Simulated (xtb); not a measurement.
# CH3BrF2Ge (SMILES F[CH2][GeH]([F])[Br]): GFN1-xTB

What is the energy change on altering one bond length of CH3BrF2Ge at GFN1-xTB? 

Program for the calculation: xtb 6.7.1.

18 further runs of the same task are left out: 18 set aside as unsound or not needed.

## Step 1: Starting point

The species is CH3BrF2Ge (8 atoms), meant as a singlet with charge 0. SMILES: `F[CH2][GeH]([F])[Br]`. Geometry: a GFN2-xTB relaxation, a rough one for these elements and not checked as a minimum. This is one conformer, not always the lowest.

Bond lengths: F1–C2 1.369 Å, C2–Ge3 2.012 Å, Ge3–F4 1.760 Å, Ge3–Br5 2.273 Å, C2–H6 1.093 Å, C2–H7 1.095 Å, Ge3–H8 1.514 Å. Some angles: F1–C2–Ge3 108.6°, C2–Ge3–F4 103.2°, C2–Ge3–Br5 113.2°, F4–Ge3–Br5 105.5°, F1–C2–H6 107.9°, F1–C2–H7 107.9°, Ge3–C2–H6 110.2°, Ge3–C2–H7 112.2°, C2–Ge3–H8 119.6°, F4–Ge3–H8 103.2°.

## Step 2: Energy and forces at GFN1-xTB

File mol.coord:

```
$coord
     -1.490710453411      2.610089723333      2.435875871904  f
      0.553500781903      1.284711408566      1.562935785894  c
     -0.622192326533     -1.113804577854     -1.142944154696  ge
      1.406825510739     -3.723686431314     -0.777338841365  f
      0.090820237550      0.343060880665     -5.119419249701  br
      1.352382501088      0.233400073653      3.150664778544  h
      1.936648024300      2.648526752708      0.851094852009  h
     -3.227274275636     -2.282316727017     -0.960850145327  h
$end
```

The run is started by

```sh
$ xtb mol.coord --json --chrg 0 --gfn 1 --grad > run.log 2> xtb.err
```

What it wrote:

```text
* xtb version 6.7.1
[...]
          :  # basis functions                  38          :
[...]
          :  # electrons                        32          :
[...]
          :  Hamiltonian                  GFN1-xTB          :
[...]
          :  net charge                          0          :
          :  unpaired electrons                  0          :
[...]
   *** convergence criteria satisfied after 11 iterations ***
[...]
         ::                     SUMMARY                     ::
         :::::::::::::::::::::::::::::::::::::::::::::::::::::
         :: total energy             -19.634764603908 Eh    ::
         :: gradient norm              0.038608661126 Eh/a0 ::
         :: HOMO-LUMO gap              5.627931946017 eV    ::
         ::.................................................::
         :: SCC energy               -19.697315261723 Eh    ::
         :: -> electrostatic           0.053103621700 Eh    ::
         :: repulsion energy           0.065075992457 Eh    ::
         :: dispersion energy         -0.002525334642 Eh    ::
         :: halogen bond corr.         0.000000000000 Eh    ::
         :: add. restraining           0.000000000000 Eh    ::
         :: total charge              -0.000000000000 e     ::
         :::::::::::::::::::::::::::::::::::::::::::::::::::::
[...]
        16        2.0000           -0.4496398             -12.2353 (HOMO)
        17                         -0.2428171              -6.6074 (LUMO)
[...]
     #   Z sym  total        # sym  WBO       # sym  WBO       # sym  WBO
 ---------------------------------------------------------------------------
     1   9 f    1.051 --     2 c    0.912
     2   6 c    3.838 --     6 h    0.961     7 h    0.959     1 f    0.912
                             3 ge   0.866
     3  32 ge   4.204 --     5 br   1.357     4 f    0.988     8 h    0.877
                             2 c    0.866
     4   9 f    1.106 --     3 ge   0.988
     5  35 br   1.499 --     3 ge   1.357
     6   1 h    1.014 --     2 c    0.961
     7   1 h    1.015 --     2 c    0.959
     8   1 h    1.002 --     3 ge   0.877
 ---------------------------------------------------------------------------
[...]
          | TOTAL ENERGY              -19.634764603908 Eh   |
          | GRADIENT NORM               0.038608661126 Eh/α |
          | HOMO-LUMO GAP               5.627931946017 eV   |
           -------------------------------------------------
[...]
```

Standard error:

```text
normal termination of xtb
```

Run time: 0.047 s. Hardware: 1 thread of Intel Xeon Platinum 8259CL at 2.50GHz (Skylake/Cascade Lake), shared host.

## Step 3: The distorted shape at the same level

File detailed.inp:

```
$chrg 0
$spin 0
$end
```

File mol.xyz:

```xyz
8
start
F     -0.852269     1.464659     1.162968
C      0.229481     0.763299     0.701028
Ge    -0.392669    -0.505941    -0.730862
F      0.681041    -1.887031    -0.537392
Br    -0.015359     0.264999    -2.835122
H      0.715650     0.123510     1.667260
H      0.961411     1.484999     0.324338
H     -1.771219    -1.124291    -0.634502
```

The run is started by

```sh
$ xtb mol.xyz --grad -I detailed.inp --gfn 1 > out.txt
```

What it wrote:

```text
* xtb version 6.7.1
[...]
          :  # basis functions                  38          :
[...]
          :  # electrons                        32          :
[...]
          :  Hamiltonian                  GFN1-xTB          :
[...]
          :  net charge                          0          :
          :  unpaired electrons                  0          :
[...]
   *** convergence criteria satisfied after 12 iterations ***
[...]
         ::                     SUMMARY                     ::
         :::::::::::::::::::::::::::::::::::::::::::::::::::::
         :: total energy             -19.623657291403 Eh    ::
         :: gradient norm              0.086959118352 Eh/a0 ::
         :: HOMO-LUMO gap              5.632642112859 eV    ::
         ::.................................................::
         :: SCC energy               -19.674390241012 Eh    ::
         :: -> electrostatic           0.052635513034 Eh    ::
         :: repulsion energy           0.053255282765 Eh    ::
         :: dispersion energy         -0.002522333156 Eh    ::
         :: halogen bond corr.         0.000000000000 Eh    ::
         :: add. restraining           0.000000000000 Eh    ::
         :: total charge              -0.000000000000 e     ::
         :::::::::::::::::::::::::::::::::::::::::::::::::::::
[...]
        16        2.0000           -0.4501094             -12.2481 (HOMO)
        17                         -0.2431136              -6.6155 (LUMO)
[...]
     #   Z sym  total        # sym  WBO       # sym  WBO       # sym  WBO
 ---------------------------------------------------------------------------
     1   9 F    1.059 --     2 C    0.917
     2   6 C    3.831 --     7 H    0.962     6 H    0.933     1 F    0.917
                             3 Ge   0.879
     3  32 Ge   4.222 --     5 Br   1.351     4 F    0.987     2 C    0.879
                             8 H    0.877
     4   9 F    1.105 --     3 Ge   0.987
     5  35 Br   1.495 --     3 Ge   1.351
     6   1 H    1.010 --     2 C    0.933
     7   1 H    1.018 --     2 C    0.962
     8   1 H    1.002 --     3 Ge   0.877
 ---------------------------------------------------------------------------
[...]
          | TOTAL ENERGY              -19.623657291403 Eh   |
          | GRADIENT NORM               0.086959118352 Eh/α |
          | HOMO-LUMO GAP               5.632642112859 eV   |
           -------------------------------------------------
[...]
```

Standard error:

```text
normal termination of xtb
```

Run time: 0.047 s. Hardware: 1 thread of Intel Xeon Platinum 8259CL at 2.50GHz (Skylake/Cascade Lake), shared host.

## Step 4: Results

Level: GFN1-xTB.

| quantity | value |
| --- | --- |
| first shape: total energy | -19.63476 Eh |
| first shape: dipole moment | 1.46 D |
| first shape: HOMO energy | -12.24 eV |
| first shape: LUMO energy | -6.61 eV |
| first shape: HOMO–LUMO gap | 5.63 eV |
| first shape: dispersion energy | -6.63 kJ/mol |
| first shape: largest force on an atom | 1.395 eV/Å |
| distorted shape: total energy | -19.62366 Eh |
| distorted shape: dipole moment | 1.42 D |
| distorted shape: HOMO energy | -12.25 eV |
| distorted shape: LUMO energy | -6.62 eV |
| distorted shape: HOMO–LUMO gap | 5.63 eV |
| distorted shape: dispersion energy | -6.62 kJ/mol |
| distorted shape: largest force on an atom | 3.179 eV/Å |
| energy change with the C2–H6 bond stretched from 1.093 to 1.257 Å | 0.302 eV |

**Reading.** With the C2–H6 bond stretched from 1.093 to 1.257 Å the energy rises by 0.30 eV (29.2 kJ/mol). The first shape isn't relaxed at this level, so the change isn't measured from a minimum. The largest force (first shape) is 1.39 eV/Å: the shape isn't a stationary point for this species at this level. Mulliken charges (first shape) run from -0.35 on F4 to +0.46 on Ge3. Mulliken charges (distorted shape) run from -0.36 on F4 to +0.45 on Ge3.
